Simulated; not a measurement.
# ZrSi: the cost of one run

Method: DFT PBEsol, scalar-relativistic, plane waves, PAW.

## Step 1: The structure to begin with

It takes space group Pm-3m (No. 221, cubic). The conventional cell has a = 3.298 Å, b = 3.298 Å, c = 3.298 Å, α = 90.00°, β = 90.00°, γ = 90.00°. Zr (site symmetry m-3m) is surrounded by 8 Si at 2.86 Å. Around Si (site symmetry m-3m) lie 8 Zr at 2.86 Å.

Structure file:

```cif
data_structure
_symmetry_space_group_name_H-M 'P 1'
_symmetry_Int_Tables_number 1
_cell_length_a 3.2978
_cell_length_b 3.2978
_cell_length_c 3.2978
_cell_angle_alpha 90.000
_cell_angle_beta 90.000
_cell_angle_gamma 90.000
_cell_volume 35.87
loop_
_atom_site_label
_atom_site_type_symbol
_atom_site_fract_x
_atom_site_fract_y
_atom_site_fract_z
_atom_site_occupancy
Zr1 Zr 0.00000 0.00000 0.00000 1
Si1 Si 0.50000 0.50000 0.50000 1
```

The cell was made up by rule, so the compound may not exist in this form.

This is a trial structure, the caesium chloride prototype, and another one may lie lower.

## Step 2: Coarse point 1 of the search for the rest volume

File input.yaml:

```yaml
crystal:
  lattice:
    - [3.2978247376, 0.0, 0.0]
    - [0.0, 3.2978247376, 0.0]
    - [0.0, 0.0, 3.2978247376]
  atoms:
    - { symbol: Zr, position: [0.0, 0.0, 0.0] }
    - { symbol: Si, position: [0.5, 0.5, 0.5] }
basis:
  ecutwfc: 420
kpoints:
  mp_grid: { grid: [6, 6, 6] }
hamiltonian:
  xc: pbesol
scf:
  occupations: { method: gaussian, width: 0.05 }
output:
  forces: true
  stress: true
  eigenvalues: true
```

Run with:

```console
> dft run input.yaml --threads 1 --pin off --max-ram 1228MiB --backend cpu --events-out ev --progress --plain --runs-dir out
```

Q: Estimate wall time and peak memory on 1 thread of Arm Neoverse N1, shared host.

About 1.9 s, with a peak of 0.27 GiB.
